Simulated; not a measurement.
# MgCd4Te: one candidate of a structure search, part 3 of 3

Aim: relax a trial structure of MgCd4Te and see where it ends.

DFT PBE, scalar-relativistic, plane waves, PAW. The steps go on from the part before.

**4. Variant: xc_grid 1, ecutrho_ratio 9**

The input, input.yaml:

```yaml
crystal:
  lattice:
    - [0.0, 4.2256321978, 4.2256321978]
    - [4.2256321978, 0.0, 4.2256321978]
    - [4.2256321978, 4.2256321978, 0.0]
  atoms:
    - { symbol: Mg, position: [0.75, 0.75, 0.75] }
    - { symbol: Cd, position: [0.873562894, 0.3754790353, 0.3754790353] }
    - { symbol: Cd, position: [0.3754790353, 0.3754790353, 0.3754790353] }
    - { symbol: Cd, position: [0.3754790353, 0.873562894, 0.3754790353] }
    - { symbol: Cd, position: [0.3754790353, 0.3754790353, 0.873562894] }
    - { symbol: Te, position: [0.0, 0.0, 0.0] }
basis:
  ecutwfc: 420
  xc_grid: 1
  ecutrho_ratio: 9
kpoints:
  mp_grid: { grid: [8, 8, 8] }
hamiltonian:
  xc: pbe
scf:
  occupations: { method: gaussian, width: 0.1 }
output:
  forces: true
  eigenvalues: true
  stress: true
```

Started as:

```bash
$ dft run input.yaml --threads 1 --pin off --max-ram 2560MiB --backend cpu --events-out ev --progress --plain --runs-dir out
```

The log of the run, cut to the lines that bear on the results:

```text
Warning: RAYON_NUM_THREADS=1 ignored (pool sized by the plan → 1); use --threads N
[...]
Pseudopotentials: kind: paw
Pseudopotential: Mg, paw, valence charge 10, recommended cutoff 420 eV (normal), Mg.paw
Pseudopotential: Cd, paw, valence charge 20, recommended cutoff 420 eV (normal), Cd.paw
Pseudopotential: Te, paw, valence charge 16, recommended cutoff 420 eV (normal), Te.paw
Functional definition: PBE
[...]
Crystal: 6 atoms, lattice volume = 150.906 Å³
[...]
  atom   3  Cd     0.00954741     0.00954741     0.00954741
  atom   4  Cd    -0.00954741     0.00954741    -0.00954741
  atom   5  Cd    -0.00954741    -0.00954741     0.00954741
  atom   6  Te     0.00000000     0.00000000     0.00000000
[...]
--- Stress (GPa, compression-positive) ---
        0.036032       0.000000      -0.000000
        0.000000       0.036032       0.000000
       -0.000000       0.000000       0.036032
  P = ⅓ Tr σ = 0.0360 GPa (0.360 kbar)
--- Band table (eV; the first three rows and the last of 29) ---
[...]
```

Wall time 15 s (1 thread of Intel Xeon Platinum 8375C at 2.90GHz (Ice Lake), shared host); peak memory 0.65 GiB.

| run | ending | energy change | pressure (GPa) | gap (eV) | force (eV/Å) | cycles | time |
| --- | --- | --- | --- | --- | --- | --- | --- |
| step 3 | converged | 0 | 0.0 | 0.00 | 0.02 | - | 84 s |
| variant | converged | 0.0 meV/atom | 0.0 | 0.00 | 0.02 | 6 | 15 s |

Changing the numerical grids hardly moves the energy: 0.0 meV/atom.

**5. What came out**

The summary covers parts 1 to 3. Changes of volume or cell count from the first structure of part 1.

```
                              quantity                                                                      value
symmetry at the end (tolerance 0.05 Å)                                                space group F-43m (No. 216)
                     conventional cell  a = 8.451 Å, b = 8.451 Å, c = 8.451 Å, α = 90.00°, β = 90.00°, γ = 90.00°
                                volume                                                              25.15 Å³/atom
              energy over the elements                                                              +0.09 eV/atom
                       gap on the mesh                                                               none (metal)
```

What this shows: The space group F-43m (No. 216) is kept, and the volume per atom shrinks by 3.4 % from the first guess. The formation energy is positive, so the separate elements lie lower. No finished test with a distortion of lower symmetry is shown, so the end may be a saddle point. The runs treat Te without spin-orbit coupling.
